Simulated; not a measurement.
**ReAu: a trial structure relaxed**

Where does ReAu go from the start given, NaTl (B32) type (Fd-3m, No. 227)?

Method: DFT PBE, scalar-relativistic, plane waves, PAW.

## 1. The system as given

It takes space group Fd-3m (No. 227, cubic). The conventional cell has a = 6.556 Å, b = 6.556 Å, c = 6.556 Å, α = 90.00°, β = 90.00°, γ = 90.00°. Re (site symmetry -43m) is surrounded by 4 Re at 2.84 Å and 4 Au at 2.84 Å. Au (site symmetry -43m) has 4 Re at 2.84 Å and 4 Au at 2.84 Å as nearest neighbours.

As a file:

```cif
data_structure
_symmetry_space_group_name_H-M 'P 1'
_symmetry_Int_Tables_number 1
_cell_length_a 4.6361
_cell_length_b 4.6361
_cell_length_c 4.6361
_cell_angle_alpha 60.000
_cell_angle_beta 60.000
_cell_angle_gamma 60.000
_cell_volume 70.46
loop_
_atom_site_label
_atom_site_type_symbol
_atom_site_fract_x
_atom_site_fract_y
_atom_site_fract_z
_atom_site_occupancy
Re1 Re 0.50000 0.50000 0.50000 1
Re2 Re 0.75000 0.75000 0.75000 1
Au1 Au 0.00000 0.00000 0.00000 1
Au2 Au 0.25000 0.25000 0.25000 1
```

## 2. Quick check of gap, pressure and forces

File input.yaml:

```yaml
crystal:
  lattice:
    - [0.0, 3.2782168563, 3.2782168563]
    - [3.2782168563, 0.0, 3.2782168563]
    - [3.2782168563, 3.2782168563, 0.0]
  atoms:
    - { symbol: Re, position: [0.5, 0.5, 0.5] }
    - { symbol: Re, position: [0.75, 0.75, 0.75] }
    - { symbol: Au, position: [0.0, 0.0, 0.0] }
    - { symbol: Au, position: [0.25, 0.25, 0.25] }
basis:
  ecutwfc: 420
kpoints:
  mp_grid: { grid: [6, 6, 6] }
hamiltonian:
  xc: pbe
scf:
  occupations: { method: gaussian, width: 0.1 }
  lower_state_search: "off"
output:
  forces: true
  stress: true
  eigenvalues: true
```

Run with:

```console
$ dft run input.yaml --threads 1 --pin off --max-ram 2560MiB --backend cpu --events-out ev --progress --plain --runs-dir out
```

What it wrote, cut to the lines that bear on the results:

```text
[...]
SCF converged after 6 iterations
Free energy (F): -48031.570437 eV
[...]
E sigma→0 (E₀):  -48031.559525 eV
Entropy (-TS):   -0.021824 eV (-5.456 meV/atom)
Fermi energy:    20.008195 eV
[...]
--- Forces (eV/Å), atoms counted from 1 ---
  atom   1  Re     0.00000000     0.00000000     0.00000000
  atom   2  Re     0.00000000    -0.00000000    -0.00000000
  atom   3  Au    -0.00000000    -0.00000000     0.00000000
  atom   4  Au    -0.00000000     0.00000000    -0.00000000
[...]
--- Stress (GPa, compression-positive) ---
      -14.107334       0.000000      -0.000000
       -0.000000     -14.107334       0.000000
       -0.000000       0.000000     -14.107334
  P = ⅓ Tr σ = -14.1073 GPa (-141.073 kbar)
--- Band table (eV; the first three rows and the last of 16) ---
[...]
```

It took 2.6 s on 1 thread of Intel Xeon Platinum 8488C (Sapphire Rapids), shared host; peak memory 0.39 GiB.

Read-out: pressure -14.1 GPa, largest force 0.00 eV/Å, gap on this mesh none (metal). With stress or forces this large, a rough relaxation on a coarse mesh goes ahead of the careful one.

## 3. Coarse relaxation

input.yaml, as its differences from that of step 2:

```diff
@@ -13,3 +13,3 @@
 kpoints:
-  mp_grid: { grid: [6, 6, 6] }
+  mp_grid: { grid: [4, 4, 4] }
 hamiltonian:
@@ -23 +23,6 @@
   eigenvalues: true
+relax:
+  adjacent_minimum: "off"
+  f_tol: 0.04
+  max_steps: 70
+  cell: { stress_tol: 0.4 }
```

Run with:

```console
$ dft run input.yaml --threads 1 --pin off --max-ram 2560MiB --backend cpu --events-out ev --progress --plain --runs-dir out
```

What it wrote:

```text
Warning: RAYON_NUM_THREADS=1 ignored (pool sized by the plan → 1); use --threads N
Engine: dft, x86_64-unknown-linux-gnu
Pseudopotentials: kind: paw
Pseudopotential: Re, paw, valence charge 15, recommended cutoff 420 eV (normal), Re.paw
Pseudopotential: Au, paw, valence charge 19, recommended cutoff 420 eV (normal), Au.paw
Functional definition: PBE
  parameter kappa = 0.804
  parameter beta = 0.06672455060314922
  exchange = pbe_x(kappa = kappa, mu = beta*pi^2/3)
  correlation = pbe_c(beta = beta)
Crystal: 4 atoms, lattice volume = 70.460 Å³
Basis set: ecut = 420 eV, 1411 PW (Γ), exchange–correlation on 64×64×64 points (8 copies of the dense FFT grid, shifted against one another)
Bands: 41, of which v1, the nominal top of the filled ones, is band 34 counted from 1 (33 counted from 0)
Symmetry: 48 space group operations
Space group: Fd-3m (ITA 227), of the structure as read, at distance tolerance 4.1e-5 Å
k-points: 8 of 64
Non-local potential: Re, projectors of the file, l = 0: 3, l = 1: 2, l = 2: 2, l = 3: 1
Non-local potential: Au, projectors of the file, l = 0: 3, l = 1: 2, l = 2: 2, l = 3: 1
PAW form: soft (Blöchl's): semilocal exchange-correlation on the pseudo side does not see the compensation charge
PAW one-centre angular grid: Re, 590 points (default); XC on 64 Gauss nodes
PAW one-centre angular grid: Au, 590 points (default); XC on 64 Gauss nodes
Initial density: superposition of atomic densities (neutral atoms: chi_scale 0, normalization atom), corrected by the library's trained network
Initial wavefunctions: pseudopotential atomic-orbital guess
Functional: x = pbe(κ = 0.804, μ = 0.2195149727645171), c = pbe(β = 0.06672455060314922)
SCF iter   1: F=—  HF=-48031.514749 eV  |F-HF|=—  |Δ(HF+E_count)|=         —  Δρ=6.03e-3  dr2=4.61e-2  ethr=1.77e-3  ⟨swp⟩=5.4  Hψ=1023  notcnv=0
preconditioner: auto → Kerker (q_TF=auto, 2.712 Å⁻¹)  [metal: Δε(μ)=0.077 eV  Ē_g=6.329 eV  σ=0.100 eV  W_gap=0.37  n_scr=26 (ndim 8)  ℏωp=26.5 eV  f_vac=0.000  D(μ)=10.48/eV (n_scr^D=168)]
SCF iter   2: F=—  HF=-48031.511707 eV  |F-HF|=—  |Δ(HF+E_count)|=   3.04e-3  Δρ=3.42e-3  dr2=1.52e-2  ethr=6.78e-5  ⟨swp⟩=1.0  Hψ=392  notcnv=0
SCF iter   3: F=—  HF=-48031.509214 eV  |F-HF|=—  |Δ(HF+E_count)|=   2.49e-3  Δρ=5.36e-4  dr2=2.57e-4  ethr=2.23e-5  ⟨swp⟩=2.0  Hψ=397  notcnv=0
SCF iter   4: F=—  HF=-48031.509186 eV  |F-HF|=—  |Δ(HF+E_count)|=   2.78e-5  Δρ=1.21e-4  dr2=1.22e-5  ethr=3.78e-7  ⟨swp⟩=2.0  Hψ=413  notcnv=0
SCF iter   5: F=—  HF=-48031.509210 eV  |F-HF|=—  |Δ(HF+E_count)|=   2.45e-5  Δρ=2.72e-5  dr2=6.25e-7  ethr=1.80e-8  ⟨swp⟩=2.1  Hψ=480  notcnv=0
SCF iter   6: F=-48031.509210 eV  HF=-48031.509210 eV  |F-HF|=3.86e-9  |Δ(HF+E_count)|=   3.91e-8  Δρ=5.85e-6  dr2=1.76e-8  ethr=1.47e-10  ⟨swp⟩=8.2  Hψ=1239  notcnv=0
SCF 1 converged in 6 iterations: F = -48031.509210 eV  dr2 = 1.76e-8
relax step   1: F+E_penalty+E_count = -48031.50921027 eV  Δ(F+E_penalty+E_count) = +0.000e0 eV  max|allowed force component| = 1.735e-17 eV/Å  Δτ_max = 0.0000 Å  P = -13.864 GPa  Ω = 70.460 Å³  (6 SCF iters, dr2 threshold 1.00e-7 eV, accepted)
Crystal: 4 atoms, lattice volume = 60.649 Å³
Basis set: ecut = 420 eV, 1243 PW (Γ), exchange–correlation on 64×64×64 points (8 copies of the dense FFT grid, shifted against one another)
Initial density: handed on by an earlier stage of this run
Initial wavefunctions: those handed on with the density
iter 1 solved again at ethr=2.90e-3 eV; its pass at ethr=3.10e-3 eV (dr2=1.97e0 eV) is discarded
SCF iter   1: F=—  HF=-48031.742801 eV  |F-HF|=—  |Δ(HF+E_count)|=         —  Δρ=3.70e-2  dr2=1.98e0  ethr=2.90e-3  ⟨swp⟩=1.0  Hψ=1411  notcnv=0
preconditioner: auto → Kerker (q_TF=auto, 2.781 Å⁻¹)  [metal: Δε(μ)=0.073 eV  Ē_g=7.156 eV  σ=0.100 eV  W_gap=0.37  n_scr=14 (ndim 8)  ℏωp=28.6 eV  f_vac=0.000  D(μ)=10.88/eV (n_scr^D=168)]
SCF iter   2: F=—  HF=-48031.506013 eV  |F-HF|=—  |Δ(HF+E_count)|=   2.37e-1  Δρ=2.05e-2  dr2=6.79e-1  ethr=2.90e-3  ⟨swp⟩=1.5  Hψ=336  notcnv=0
SCF iter   3: F=—  HF=-48031.373574 eV  |F-HF|=—  |Δ(HF+E_count)|=   1.32e-1  Δρ=4.35e-3  dr2=2.19e-2  ethr=9.98e-4  ⟨swp⟩=2.0  Hψ=430  notcnv=0  defer=10
SCF iter   4: F=—  HF=-48031.368047 eV  |F-HF|=—  |Δ(HF+E_count)|=   5.53e-3  Δρ=7.38e-4  dr2=2.29e-4  ethr=3.22e-5  ⟨swp⟩=2.0  Hψ=442  notcnv=0  defer=10
SCF iter   5: F=—  HF=-48031.368027 eV  |F-HF|=—  |Δ(HF+E_count)|=   1.99e-5  Δρ=1.59e-4  dr2=1.27e-5  ethr=3.37e-7  ⟨swp⟩=2.0  Hψ=584  notcnv=0  defer=10
SCF iter   6: F=-48031.368027 eV  HF=-48031.368027 eV  |F-HF|=2.43e-8  |Δ(HF+E_count)|=   1.65e-7  Δρ=1.75e-5  dr2=9.97e-8  ethr=5.88e-10  ⟨swp⟩=8.0  Hψ=1579  notcnv=0
SCF 2 converged in 6 iterations: F = -48031.368027 eV  dr2 = 9.97e-8
relax step   2: F+E_penalty+E_count = -48031.36802698 eV  Δ(F+E_penalty+E_count) = +1.412e-1 eV  max|allowed force component| = 8.818e-17 eV/Å  Δτ_max = 0.0000 Å  P = +24.339 GPa  Ω = 60.649 Å³  energy of the carried Pulay correction = +6.051e-3 eV  (6 SCF iters, dr2 threshold 4.00e-7 eV, rejected (line search))
Crystal: 4 atoms, lattice volume = 66.554 Å³
Basis set: ecut = 420 eV, 1291 PW (Γ), exchange–correlation on 64×64×64 points (8 copies of the dense FFT grid, shifted against one another)
iter 1 solved again at ethr=1.24e-3 eV; its pass at ethr=3.10e-3 eV (dr2=8.44e-1 eV) is discarded
SCF iter   1: F=—  HF=-48031.896546 eV  |F-HF|=—  |Δ(HF+E_count)|=         —  Δρ=2.23e-2  dr2=8.49e-1  ethr=1.24e-3  ⟨swp⟩=1.0  Hψ=1367  notcnv=0
preconditioner: auto → Kerker (q_TF=auto, 2.738 Å⁻¹)  [metal: Δε(μ)=0.034 eV  Ē_g=7.001 eV  σ=0.100 eV  W_gap=0.19  n_scr=14 (ndim 8)  ℏωp=27.3 eV  f_vac=0.000  D(μ)=8.37/eV (n_scr^D=112)]
SCF iter   2: F=—  HF=-48031.780995 eV  |F-HF|=—  |Δ(HF+E_count)|=   1.16e-1  Δρ=1.23e-2  dr2=2.86e-1  ethr=1.24e-3  ⟨swp⟩=2.0  Hψ=349  notcnv=0
SCF iter   3: F=—  HF=-48031.722037 eV  |F-HF|=—  |Δ(HF+E_count)|=   5.90e-2  Δρ=2.67e-3  dr2=5.11e-3  ethr=4.21e-4  ⟨swp⟩=2.0  Hψ=446  notcnv=0  defer=8
SCF iter   4: F=—  HF=-48031.720651 eV  |F-HF|=—  |Δ(HF+E_count)|=   1.39e-3  Δρ=5.19e-4  dr2=3.53e-4  ethr=7.51e-6  ⟨swp⟩=2.2  Hψ=528  notcnv=0  defer=8
SCF iter   5: F=—  HF=-48031.720587 eV  |F-HF|=—  |Δ(HF+E_count)|=   6.46e-5  Δρ=1.05e-4  dr2=3.03e-6  ethr=5.19e-7  ⟨swp⟩=2.0  Hψ=430  notcnv=0  defer=8
SCF iter   6: F=—  HF=-48031.720575 eV  |F-HF|=—  |Δ(HF+E_count)|=   1.18e-5  Δρ=1.87e-5  dr2=2.51e-7  ethr=4.45e-9  ⟨swp⟩=2.1  Hψ=580  notcnv=0  defer=8
SCF iter   7: F=—  HF=-48031.720575 eV  |F-HF|=—  |Δ(HF+E_count)|=   5.81e-9  Δρ=2.80e-6  dr2=4.42e-9  ethr=3.70e-10  ⟨swp⟩=2.1  Hψ=432  notcnv=0  defer=8
SCF iter   8: F=-48031.720575 eV  HF=-48031.720575 eV  |F-HF|=2.18e-11  |Δ(HF+E_count)|=  8.00e-11  Δρ=3.58e-7  dr2=4.64e-11  ethr=3.76e-12  ⟨swp⟩=8.4  Hψ=1184  notcnv=0
SCF 3 converged in 8 iterations: F = -48031.720575 eV  dr2 = 4.64e-11
relax step   3: F+E_penalty+E_count = -48031.72057494 eV  Δ(F+E_penalty+E_count) = -2.114e-1 eV  max|allowed force component| = 4.163e-17 eV/Å  Δτ_max = 0.0000 Å  P = -2.599 GPa  Ω = 66.554 Å³  energy of the carried Pulay correction = +2.305e-3 eV  (8 SCF iters, accepted)
Crystal: 4 atoms, lattice volume = 65.830 Å³
iter 1 solved again at ethr=1.58e-5 eV; its pass at ethr=3.10e-3 eV (dr2=1.08e-2 eV) is discarded
SCF iter   1: F=—  HF=-48031.729174 eV  |F-HF|=—  |Δ(HF+E_count)|=         —  Δρ=2.61e-3  dr2=1.12e-2  ethr=1.58e-5  ⟨swp⟩=1.0  Hψ=1162  notcnv=0
preconditioner: auto → Kerker (q_TF=auto, 2.743 Å⁻¹)  [metal: Δε(μ)=0.062 eV  Ē_g=6.772 eV  σ=0.100 eV  W_gap=0.32  n_scr=14 (ndim 8)  ℏωp=27.5 eV  f_vac=0.000  D(μ)=11.51/eV (n_scr^D=180)]
SCF iter   2: F=—  HF=-48031.727779 eV  |F-HF|=—  |Δ(HF+E_count)|=   1.39e-3  Δρ=1.44e-3  dr2=3.80e-3  ethr=1.58e-5  ⟨swp⟩=1.0  Hψ=328  notcnv=0
SCF iter   3: F=—  HF=-48031.727032 eV  |F-HF|=—  |Δ(HF+E_count)|=   7.47e-4  Δρ=3.00e-4  dr2=8.71e-5  ethr=5.58e-6  ⟨swp⟩=2.0  Hψ=424  notcnv=0
SCF iter   4: F=—  HF=-48031.727003 eV  |F-HF|=—  |Δ(HF+E_count)|=   2.88e-5  Δρ=4.86e-5  dr2=1.67e-6  ethr=1.28e-7  ⟨swp⟩=2.1  Hψ=460  notcnv=0
iter 5 did not close the SCF: its close was put off for the readings that it lacked (scf_convergence_deferred on its scf_iter line)
SCF iter   5: F=-48031.727003 eV  HF=-48031.727003 eV  |F-HF|=9.30e-9  |Δ(HF+E_count)|=   2.14e-7  Δρ=9.31e-6  dr2=4.08e-8  ethr=2.46e-9  ⟨swp⟩=2.2  Hψ=568  notcnv=0
SCF iter   6: F=-48031.727003 eV  HF=-48031.727003 eV  |F-HF|=2.04e-10  |Δ(HF+E_count)|=   4.44e-9  Δρ=1.34e-6  dr2=9.81e-10  ethr=6.00e-11  ⟨swp⟩=2.0  Hψ=960  notcnv=0
SCF 4 converged in 6 iterations: F = -48031.727003 eV  dr2 = 9.81e-10
relax step   4: F+E_penalty+E_count = -48031.72700321 eV  Δ(F+E_penalty+E_count) = -6.428e-3 eV  max|allowed force component| = 4.626e-17 eV/Å  Δτ_max = 0.0000 Å  P = -0.023 GPa  Ω = 65.830 Å³  energy of the carried Pulay correction = +2.747e-3 eV  (6 SCF iters, dr2 threshold 4.00e-7 eV, accepted)
Initial wavefunctions: pseudopotential atomic-orbital guess (no wavefunctions were taken with the density)
iter 1 solved again at ethr=2.07e-8 eV; its pass at ethr=3.10e-3 eV (dr2=1.41e-5 eV) is discarded
SCF iter   1: F=—  HF=-48031.724459 eV  |F-HF|=—  |Δ(HF+E_count)|=         —  Δρ=2.13e-4  dr2=4.38e-6  ethr=2.07e-8  ⟨swp⟩=3.9  Hψ=1911  notcnv=0
preconditioner: auto → Kerker (q_TF=auto, 2.743 Å⁻¹)  [metal: Δε(μ)=0.065 eV  Ē_g=6.801 eV  σ=0.100 eV  W_gap=0.33  n_scr=14 (ndim 8)  ℏωp=27.5 eV  f_vac=0.000  D(μ)=11.25/eV (n_scr^D=180)]
SCF iter   2: F=—  HF=-48031.724467 eV  |F-HF|=—  |Δ(HF+E_count)|=   8.17e-6  Δρ=1.11e-4  dr2=1.12e-6  ethr=6.44e-9  ⟨swp⟩=2.0  Hψ=593  notcnv=0
SCF iter   3: F=—  HF=-48031.724468 eV  |F-HF|=—  |Δ(HF+E_count)|=   4.04e-7  Δρ=8.53e-6  dr2=1.03e-8  ethr=1.65e-9  ⟨swp⟩=3.0  Hψ=716  notcnv=0
iter 4 did not close the SCF: its close was put off for the readings that it lacked (scf_convergence_deferred on its scf_iter line)
SCF iter   4: F=-48031.724468 eV  HF=-48031.724468 eV  |F-HF|=2.84e-10  |Δ(HF+E_count)|=   8.67e-9  Δρ=1.35e-6  dr2=7.44e-10  ethr=1.52e-11  ⟨swp⟩=2.0  Hψ=552  notcnv=0
iter 5 did not close the SCF: its close was put off for the readings that it lacked (scf_convergence_deferred on its scf_iter line)
SCF iter   5: F=-48031.724468 eV  HF=-48031.724468 eV  |F-HF|=2.91e-11  |Δ(HF+E_count)|=  5.09e-11  Δρ=2.43e-7  dr2=6.60e-11  ethr=1.09e-12  ⟨swp⟩=2.1  Hψ=594  notcnv=0
SCF iter   6: F=-48031.724468 eV  HF=-48031.724468 eV  |F-HF|=0.00e0  |Δ(HF+E_count)|=  1.46e-11  Δρ=3.84e-8  dr2=9.30e-13  ethr=1.00e-12  ⟨swp⟩=2.0  Hψ=809  notcnv=0
SCF 5 converged in 6 iterations: F = -48031.724468 eV  dr2 = 9.30e-13
relax step   5: F+E_penalty+E_count = -48031.72446785 eV  Δ(F+E_penalty+E_count) = +2.535e-3 eV  max|allowed force component| = 4.163e-17 eV/Å  Δτ_max = 0.0000 Å  P = -0.022 GPa  Ω = 65.830 Å³  stress off target by 2.18e-2 GPa  SCF on the basis re-selected at this cell (its energy is not comparable with the rows above)  (6 SCF iters)
basis re-selected at this cell: Δ(F+E_penalty+E_count) = +2.535e-3 eV, ΔP = +0.001 GPa vs the last step (what re-selecting the basis moved, of the pressure what is left beyond the Pulay correction that the steps carried, after the strain that the cell walked since its last selection, with what the two solves' SCF thresholds leave and, on support functions, any second-order correction that the steps lacked; it is no measure of the basis error at this ecutwfc). This SCF's stress stands 2.18e-2 GPa from its target on what of the cell is left free (relax.cell.stress_tol is 4.00e-1 GPa) and its largest allowed force component is 4.16e-17 eV/Å (relax.f_tol is 4.00e-2 eV/Å): within both
SCF converged after 6 iterations
Free energy (F): -48031.724468 eV
Harris-Foulkes:  -48031.724468 eV  (|F-HF|=0.00e0)
Internal energy: -48031.668191 eV  (E = F + TS)
E sigma→0 (E₀):  -48031.696330 eV
Entropy (-TS):   -0.056276 eV (-14.069 meV/atom)
Fermi energy:    21.823481 eV
--- Per-component energies (eV) ---
  E_band       = -610.961142
  E_kinetic    = 2281.579434
  E_local      = -5133.069595  (includes V_loc(G=0)·N_el)
  E_nonlocal   = 247.108793
  E_hartree    = 2077.509878
  E_xc         = -1260.544995
  E_vxc        = -1154.473919  (∫ρ·V_xc dr)
  E_paw        = -36730.129273  (= ΣΔE_a)
  E_vpaw       = -1007.128397  (= ΣTr[D̂ρ^β])
  E_aug_tail   = 0.002753  (compensation charges beyond the density's cutoff)
  E_ewald      = -9514.125186
  E_smearing   = -0.056276  (= −TS)
  E_closure    = 0.000000  (closes the sum)
  Σ components = -48031.724468   (vs F -48031.724468, Δ=0.00e0)
--- Forces (eV/Å), atoms counted from 1 ---
  atom   1  Re     0.00000000    -0.00000000     0.00000000
  atom   2  Re    -0.00000000     0.00000000    -0.00000000
  atom   3  Au    -0.00000000     0.00000000     0.00000000
  atom   4  Au     0.00000000    -0.00000000    -0.00000000
  max |Σ_I F_I| component: 3.24e-17 eV/Å
--- Stress (GPa, compression-positive) ---
       -0.021817       0.000000      -0.000000
        0.000000      -0.021817       0.000000
       -0.000000       0.000000      -0.021817
  P = ⅓ Tr σ = -0.0218 GPa (-0.218 kbar)
--- Band table (eV; the first three rows and the last of 8) ---
  k-point 0: bands = ["-84.3014", "-84.2869", "-58.5243", "-58.4567", "-35.7896", "-35.7896", "-35.7896", "-35.6915", "-35.6915", "-35.6915", "-20.4984", "-20.4984", "-20.4984", "-20.1979", "-20.1979", "-20.1979", "11.5944", "14.7737", "14.7737", "16.0018", "16.0018", "16.0018", "16.5205", "16.5205", "16.5205", "18.4471", "18.4471", "18.9381", "18.9381", "18.9381", "21.2032", "21.2032", "22.4361", "22.4361", "22.4361", "23.1883", "23.1883", "25.4083", "25.9052", "28.2669", "28.2669"]
  k-point 1: bands = ["-84.2999", "-84.2884", "-58.5173", "-58.4638", "-35.7940", "-35.7940", "-35.7859", "-35.6953", "-35.6873", "-35.6873", "-20.5138", "-20.5138", "-20.4919", "-20.2070", "-20.1822", "-20.1822", "12.5004", "15.2254", "15.2254", "15.4504", "15.8367", "15.8367", "16.4694", "16.6976", "16.6976", "18.0864", "18.0864", "18.9484", "18.9484", "19.0364", "19.9204", "20.9833", "20.9833", "21.9993", "21.9993", "23.1208", "23.1208", "25.8446", "26.1239", "28.4797", "28.8327"]
  k-point 2: bands = ["-84.2978", "-84.2905", "-58.5075", "-58.4737", "-35.7980", "-35.7980", "-35.7815", "-35.6997", "-35.6833", "-35.6833", "-20.5277", "-20.5277", "-20.4864", "-20.2144", "-20.1677", "-20.1677", "14.3504", "15.0197", "15.6416", "15.7641", "15.7641", "15.8698", "15.8698", "16.9754", "16.9754", "17.2303", "17.2359", "17.2359", "19.3352", "19.3352", "20.1102", "20.1102", "20.6021", "22.2495", "22.2495", "22.7886", "22.7886", "23.2994", "26.1189", "28.7205", "28.7205"]
  k-point 7: bands = ["-84.2942", "-84.2942", "-58.4906", "-58.4906", "-35.8061", "-35.8061", "-35.7411", "-35.7411", "-35.6749", "-35.6749", "-20.5581", "-20.5581", "-20.3491", "-20.3491", "-20.1384", "-20.1384", "14.8196", "14.8196", "14.8836", "14.8836", "16.1041", "16.1041", "16.7945", "16.7945", "17.4643", "17.4643", "18.2568", "18.2568", "18.7686", "18.7686", "20.3326", "20.3326", "21.0493", "21.0493", "22.6668", "22.6668", "22.8630", "22.8630", "23.3199", "23.3199", "30.4333"]
--- Relaxed structure (4 steps of the walk, 3 accepted, 1 SCFs on fresh bases) ---
  F+E_penalty+E_count = -48031.72446785 eV   max|allowed force component| = 4.163e-17 eV/Å   (the final SCF, on the basis selected at the relaxed cell)
  cell:  # Å, volume = 65.8299 Å³
    - [-1.2738434283239424e-34, 3.204775637053934, 3.204775637053934]
    - [3.204775637053934, 7.643062250343842e-35, 3.204775637053934]
    - [3.204775637053934, 3.204775637053934, -5.095372032895589e-34]
  atoms:
    - { symbol: Re, position: [0.5, 0.5, 0.5] }
    - { symbol: Re, position: [0.75, 0.75, 0.75] }
    - { symbol: Au, position: [1.620769674070185e-36, 6.669538924271119e-36, -1.217728719721759e-35] }
    - { symbol: Au, position: [0.25, 0.25, 0.25] }
```

Wall time 11 s (1 thread of Intel Xeon Platinum 8488C (Sapphire Rapids), shared host); peak memory 0.38 GiB.

Relaxation path:

```
step  E - E(step 1) (eV/cell)  largest force component (eV/Å)  pressure (GPa)  volume (Å³)
   1                   0.0000                          0.0000          -13.86        70.46
   2                   0.1412                          0.0000           24.34        60.65
   3                  -0.2114                          0.0000           -2.60        66.55
   4                  -0.2178                          0.0000           -0.02        65.83
   5                  -0.2153                          0.0000           -0.02        65.83
```

Step 1 is the start. Step 5 repeats the geometry before it on a plane-wave basis chosen anew for that cell, so its energy need not be comparable with the rows above. Step 2 was tried and not accepted.

Lengths and angles in the start's conventional setting:

|  | before | after | change |
| --- | --- | --- | --- |
| a (Å) | 6.556 | 6.410 | -2.2 % |
| b (Å) | 6.556 | 6.410 | -2.2 % |
| c (Å) | 6.556 | 6.410 | -2.2 % |
| volume (Å³/atom) | 17.62 | 16.46 | -6.6 % |
| shortest distance (Å) | 2.839 | 2.775 | -2.2 % |
| space group (0.01 Å) | Fd-3m | Fd-3m | same |

The run keeps the 48 symmetry operations of the start, so it could not have lowered the symmetry.

## 4. A loose first relaxation

File input.yaml:

```yaml
crystal:
  lattice:
    - [0.0, 3.2047756371, 3.2047756371]
    - [3.2047756371, 0.0, 3.2047756371]
    - [3.2047756371, 3.2047756371, 0.0]
  atoms:
    - { symbol: Re, position: [0.0, 0.0, 0.0] }
    - { symbol: Re, position: [0.25, 0.25, 0.25] }
    - { symbol: Au, position: [0.5, 0.5, 0.5] }
    - { symbol: Au, position: [0.75, 0.75, 0.75] }
basis:
  ecutwfc: 420
kpoints:
  mp_grid: { grid: [6, 6, 6] }
hamiltonian:
  xc: pbe
scf:
  occupations: { method: gaussian, width: 0.1 }
  lower_state_search: "off"
output:
  forces: true
  stress: true
  eigenvalues: true
relax:
  adjacent_minimum: "off"
  f_tol: 0.04
  max_steps: 70
  cell: { stress_tol: 0.4 }
```

Run with:

```console
$ dft run input.yaml --threads 1 --pin off --max-ram 2560MiB --backend cpu --events-out ev --progress --plain --runs-dir out
```

What it wrote, cut to the lines that bear on the results:

```text
Warning: RAYON_NUM_THREADS=1 ignored (pool sized by the plan → 1); use --threads N
[...]
[... 4 set-up lines as earlier in the session ...]
[...]
Crystal: 4 atoms, lattice volume = 65.830 Å³
[...]
  F+E_penalty+E_count = -48031.79370815 eV   max|allowed force component| = 1.214e-17 eV/Å   (the final SCF, on the basis selected at the relaxed cell)
  cell:  # Å, volume = 65.8299 Å³
    - [0.0, 3.2047756371, 3.2047756371]
    - [3.2047756371, 0.0, 3.2047756371]
    - [3.2047756371, 3.2047756371, 0.0]
  atoms:
    - { symbol: Re, position: [0.0, 0.0, 0.0] }
    - { symbol: Re, position: [0.25, 0.25, 0.25] }
    - { symbol: Au, position: [0.5, 0.5, 0.5] }
    - { symbol: Au, position: [0.7500000000000001, 0.7500000000000001, 0.7500000000000001] }
```

Run time: 6 s. Hardware: 1 thread of Intel Xeon Platinum 8488C (Sapphire Rapids), shared host; peak memory 0.4 GiB.

The steps of the relaxation:

| step | E - E(step 1) (eV/cell) | largest force component (eV/Å) | pressure (GPa) | volume (Å³) |
| --- | --- | --- | --- | --- |
| 1 | 0.0000 | 0.0000 | -0.36 | 65.83 |
| 2 | 0.0000 | 0.0000 | -0.36 | 65.83 |

Step 1 is the start. Step 2 repeats the geometry before it on a plane-wave basis chosen anew for that cell, so its energy need not be comparable with the rows above.

Lengths and angles in the start's conventional setting:

|  | before | after | change |
| --- | --- | --- | --- |
| a (Å) | 6.410 | 6.410 | 0.0 % |
| b (Å) | 6.410 | 6.410 | 0.0 % |
| c (Å) | 6.410 | 6.410 | 0.0 % |
| volume (Å³/atom) | 16.46 | 16.46 | 0.0 % |
| shortest distance (Å) | 2.775 | 2.775 | 0.0 % |
| space group (0.01 Å) | Fd-3m | Fd-3m | same |

Forces and stress were held to the start's 48 operations: a distortion of lower symmetry was not tested.

(Continued in part 2 of 4.)
